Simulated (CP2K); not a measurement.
# SiCNClF2 (SMILES N#C[Si](F)(F)Cl): PBE/TZV2P-MOLOPT-PBE-GTH (core potential)

What is the energy change on altering one bond length of SiCNClF2 at PBE/TZV2P-MOLOPT-PBE-GTH (core potential)? 

The results are computed with CP2K 2026.2.

## 1. The structure to begin with

SiCNClF2 has 6 atoms, charge 0, and is taken as a singlet. SMILES: `N#C[Si](F)(F)Cl`. The coordinates come from a PBE0-D4/def2-TZVP relaxation.

Bond lengths: N1–C2 1.150 Å, C2–Si3 1.827 Å, Si3–F4 1.567 Å, Si3–F5 1.567 Å, Si3–Cl6 1.998 Å. Angles: N1–C2–Si3 179.1°, C2–Si3–F4 108.2°, C2–Si3–F5 108.2°, C2–Si3–Cl6 110.3°, F4–Si3–F5 108.8°, F4–Si3–Cl6 110.6°, F5–Si3–Cl6 110.6°.

## 2. The energy at PBE/TZV2P-MOLOPT-PBE-GTH (core potential)

molecule.inp

```
&GLOBAL
  PROJECT_NAME molecule
  RUN_TYPE ENERGY
  PRINT_LEVEL MEDIUM
&END GLOBAL
&FORCE_EVAL
  METHOD QUICKSTEP
  &DFT
    BASIS_SET_FILE_NAME BASIS_MOLOPT_UZH
    POTENTIAL_FILE_NAME POTENTIAL_UZH
    CHARGE 0
    MULTIPLICITY 1
    # Quickstep
    &QS
      METHOD GPW
      EPS_DEFAULT 1.0E-10
    &END QS
    # real-space grids
    &MGRID
      CUTOFF 400
      REL_CUTOFF 50
      NGRIDS 4
    &END MGRID
    &POISSON
      PERIODIC NONE
      POISSON_SOLVER MULTIPOLE
    &END POISSON
    &SCF
      SCF_GUESS ATOMIC
      EPS_SCF 1.0E-06
      MAX_SCF 30
      &OT ON
        MINIMIZER CG
        PRECONDITIONER FULL_ALL
      &END OT
      &OUTER_SCF
        EPS_SCF 1.0E-06
        MAX_SCF 5
      &END OUTER_SCF
    &END SCF
    # exchange and correlation
    &XC
      &XC_FUNCTIONAL PBE
      &END XC_FUNCTIONAL
    &END XC
    # extra output
    &PRINT
      &MOMENTS
        PERIODIC F
        REFERENCE COM
        MAX_MOMENT 1
      &END MOMENTS
      &MO_CUBES
        NLUMO 1
        NHOMO -1
        WRITE_CUBE F
      &END MO_CUBES
      &HIRSHFELD OFF
      &END HIRSHFELD
    &END PRINT
  &END DFT
  # atoms, cell and kinds
  &SUBSYS
    # box in angstrom
    &CELL
      ABC [angstrom] 10.4 9.8 9.8
      PERIODIC NONE
    &END CELL
    &COORD
      N      1.925400    -1.092200     1.077400
      C      1.030100    -0.609300     0.540000
      Si    -0.394400     0.176700    -0.290300
      F     -1.487900    -0.920300    -0.527700
      F      0.087600     0.719200    -1.679000
      Cl    -1.118900     1.661900     0.833400
    &END COORD
    &TOPOLOGY
      &CENTER_COORDINATES
      &END CENTER_COORDINATES
    &END TOPOLOGY
    &KIND N
      BASIS_SET TZV2P-MOLOPT-PBE-GTH-q5
      POTENTIAL GTH-PBE-q5
    &END KIND
    &KIND C
      BASIS_SET TZV2P-MOLOPT-PBE-GTH-q4
      POTENTIAL GTH-PBE-q4
    &END KIND
    &KIND Si
      BASIS_SET TZV2P-MOLOPT-PBE-GTH-q4
      POTENTIAL GTH-PBE-q4
    &END KIND
    &KIND F
      BASIS_SET TZV2P-MOLOPT-PBE-GTH-q7
      POTENTIAL GTH-PBE-q7
    &END KIND
    &KIND Cl
      BASIS_SET TZV2P-MOLOPT-PBE-GTH-q7
      POTENTIAL GTH-PBE-q7
    &END KIND
  &END SUBSYS
&END FORCE_EVAL
```

Command:

```
$ OMP_NUM_THREADS=1 cp2k.psmp -i molecule.inp > molecule.out 2>&1
```

What it wrote:

```text
CP2K| version string:                                       CP2K version 2026.2
[...]
 GLOBAL| Method name                                                        CP2K
[...]
 GLOBAL| Run type                                                         ENERGY
[...]
 DFT| Spin restricted Kohn-Sham (RKS) calculation                            RKS
 DFT| Multiplicity                                                             1
[...]
 DFT| Charge                                                                   0
[...]
 FUNCTIONAL| PBE:
 QS| Method:                                                                 GPW
[...]
 QS| Density cutoff [a.u.]:                                                200.0
[...]
 QS| Relative density cutoff [a.u.]:                                        25.0
[...]
                             - Atoms:                                          6
[...]
                             - Spherical basis functions:                    174
[...]
 Number of electrons:                                                         34
[...]
     1 OT CG       0.15E+00    1.8     0.12721403       -80.7556171568 -8.08E+01
[...]
    26 OT CG       0.89E-01    1.9     0.00000071       -83.1806734264 -1.57E-10
  *** SCF run converged in    26 steps ***
[...]
  Overlap energy of the core charge distribution:               0.00000795253388
  Self energy of the core charge distribution:               -210.84586060793671
  Core Hamiltonian energy:                                     57.65875315498666
  Hartree energy:                                              87.73053667795674
  Exchange-correlation energy:                                -17.72411060396694
  Total energy:                                               -83.18067342642640
[...]
                     Mulliken Population Analysis
 #  Atom  Element  Kind  Atomic population                           Net charge
       1     N        1          5.514572                             -0.514572
       2     C        2          3.699022                              0.300978
       3     Si       3          2.962683                              1.037317
       4     F        4          7.311981                             -0.311981
       5     F        4          7.311550                             -0.311550
       6     Cl       5          7.200192                             -0.200192
 # Total charge                             34.000000                 -0.000000
[...]
  Dipole moment [Debye]
    X= -0.1617503E+01 Y=  0.1291803E+01 Z= -0.3844651E+00  Total=      2.1054415
[...]
 WARNING : did not converge in ot_eigensolver
 number of iterations          299  exceeded maximum
 current gradient / target gradient   1.1373422582818731E-004  /    1.0000000000000001E-005
[...]
 HOMO - LUMO gap [eV] :    6.692305
 ENERGY| Total FORCE_EVAL ( QS ) energy [hartree]            -83.180673426426395
[...]
```

Wall time 84 s (1 thread of Intel Xeon Platinum 8259CL at 2.50GHz (Skylake/Cascade Lake), shared host); peak memory 0.8 GiB.

## 3. The distorted shape at the same level

molecule.xyz

```xyz
6

N      1.539796    -1.526205     2.188372
C      0.644496    -1.043305     1.650972
Si    -0.780004    -0.257305     0.820672
F     -1.873504    -1.354305     0.583272
F      0.087600     0.719200    -1.679000
Cl    -1.504504     1.227895     1.944372
```

calc.inp

```
&GLOBAL
 PROJECT_NAME calc
 RUN_TYPE ENERGY
 PRINT_LEVEL MEDIUM
&END GLOBAL
&FORCE_EVAL
 METHOD QS
 &DFT
  BASIS_SET_FILE_NAME BASIS_MOLOPT_UZH
  POTENTIAL_FILE_NAME POTENTIAL_UZH
  CHARGE 0
  MULTIPLICITY 1
  &QS
   METHOD GPW
   EPS_DEFAULT 1.0E-10
  &END QS
  # plane-wave cutoff in Ry
  &MGRID
   CUTOFF 400
   REL_CUTOFF 50
   NGRIDS 4
  &END MGRID
  # no periodic images
  &POISSON
   PERIODIC NONE
   POISSON_SOLVER MULTIPOLE
  &END POISSON
  &SCF
   SCF_GUESS ATOMIC
   EPS_SCF 1.0E-06
   MAX_SCF 150
   ADDED_MOS 3
   &DIAGONALIZATION
    ALGORITHM STANDARD
   &END DIAGONALIZATION
   &MIXING
    METHOD PULAY_MIXING
    ALPHA 0.3
    NBUFFER 8
   &END MIXING
  &END SCF
  &XC
   &XC_FUNCTIONAL PBE
   &END XC_FUNCTIONAL
  &END XC
  &PRINT
   &MOMENTS
    PERIODIC F
    REFERENCE COM
    MAX_MOMENT 1
   &END MOMENTS
   &MO ON
    ENERGIES T
    OCCUPATION_NUMBERS T
    NDIGITS 6
    &EACH
     QS_SCF 0
    &END EACH
    ADD_LAST NUMERIC
   &END MO
   &HIRSHFELD OFF
   &END HIRSHFELD
  &END PRINT
 &END DFT
 # atoms, cell and kinds
 &SUBSYS
  # box in angstrom
  &CELL
   ABC [angstrom] 10.4 9.8 10.9
   PERIODIC NONE
  &END CELL
  &TOPOLOGY
   COORD_FILE_NAME molecule.xyz
   COORD_FILE_FORMAT XYZ
   &CENTER_COORDINATES
   &END CENTER_COORDINATES
  &END TOPOLOGY
  &KIND N
   BASIS_SET TZV2P-MOLOPT-PBE-GTH-q5
   POTENTIAL GTH-PBE-q5
  &END KIND
  &KIND C
   BASIS_SET TZV2P-MOLOPT-PBE-GTH-q4
   POTENTIAL GTH-PBE-q4
  &END KIND
  &KIND Si
   BASIS_SET TZV2P-MOLOPT-PBE-GTH-q4
   POTENTIAL GTH-PBE-q4
  &END KIND
  &KIND F
   BASIS_SET TZV2P-MOLOPT-PBE-GTH-q7
   POTENTIAL GTH-PBE-q7
  &END KIND
  &KIND Cl
   BASIS_SET TZV2P-MOLOPT-PBE-GTH-q7
   POTENTIAL GTH-PBE-q7
  &END KIND
 &END SUBSYS
&END FORCE_EVAL
```

Command:

```
$ OMP_NUM_THREADS=1 cp2k.psmp -i calc.inp -o calc.out
```

What it wrote:

```text
CP2K| version string:                                       CP2K version 2026.2
[...]
 GLOBAL| Method name                                                        CP2K
[...]
 GLOBAL| Run type                                                         ENERGY
[...]
 DFT| Spin restricted Kohn-Sham (RKS) calculation                            RKS
 DFT| Multiplicity                                                             1
[...]
 DFT| Charge                                                                   0
[...]
 FUNCTIONAL| PBE:
 QS| Method:                                                                 GPW
[...]
 QS| Density cutoff [a.u.]:                                                200.0
[...]
 QS| Relative density cutoff [a.u.]:                                        25.0
[...]
                             - Atoms:                                          6
[...]
                             - Spherical basis functions:                    174
[...]
 Number of electrons:                                                         34
[...]
     1 NoMix/Diag. 0.30E+00    2.1     0.85616499       -82.6794034879 -8.27E+01
[...]
    23 Pulay/Diag. 0.30E+00    2.5     0.00000044       -83.0018592509  2.81E-06
  *** SCF run converged in    23 steps ***
[...]
  Overlap energy of the core charge distribution:               0.00000793863017
  Self energy of the core charge distribution:               -210.84586060793671
  Core Hamiltonian energy:                                     57.08595679138200
  Hartree energy:                                              88.26609059892554
  Exchange-correlation energy:                                -17.50805397188033
  Total energy:                                               -83.00185925087933
[...]
                     Mulliken Population Analysis
 #  Atom  Element  Kind  Atomic population                           Net charge
       1     N        1          5.474997                             -0.474997
       2     C        2          3.684392                              0.315608
       3     Si       3          2.981786                              1.018214
       4     F        4          7.262081                             -0.262081
       5     F        4          7.495332                             -0.495332
       6     Cl       5          7.101412                             -0.101412
 # Total charge                             34.000000                  0.000000
[...]
  Dipole moment [Debye]
    X= -0.2760726E+01 Y= -0.9478312E-01 Z=  0.4042258E+01  Total=      4.8959621
 ENERGY| Total FORCE_EVAL ( QS ) energy [hartree]            -83.001859250879335
[...]
```

Run time: 56 s. Hardware: 1 thread of Intel Xeon Platinum 8259CL at 2.50GHz (Skylake/Cascade Lake), shared host; peak memory 1.4 GiB.

## 4. Summary of results

Level: PBE/TZV2P-MOLOPT-PBE-GTH (core potential).

| quantity | value |
| --- | --- |
| first shape: total energy | -83.18067 Eh |
| first shape: dipole moment | 2.11 D |
| first shape: HOMO energy | -9.06 eV |
| first shape: LUMO energy | -2.37 eV |
| first shape: HOMO–LUMO gap | 6.69 eV |
| distorted shape: total energy | -83.00186 Eh |
| distorted shape: dipole moment | 4.90 D |
| distorted shape: HOMO energy | -7.10 eV |
| distorted shape: LUMO energy | -5.84 eV |
| distorted shape: HOMO–LUMO gap | 1.26 eV |
| energy change with the Si3–F5 bond stretched from 1.567 to 2.820 Å | 4.866 eV |

In words: One bond (distorted shape) is far stretched, which a spin-restricted single reference describes badly; a broken-symmetry solution may lie lower. With the Si3–F5 bond stretched from 1.567 to 2.820 Å the energy rises by 4.87 eV (112 kcal/mol). The first shape isn't relaxed at this level, so the change isn't measured from a minimum. A restricted reference can't describe the breaking bond well at this length.
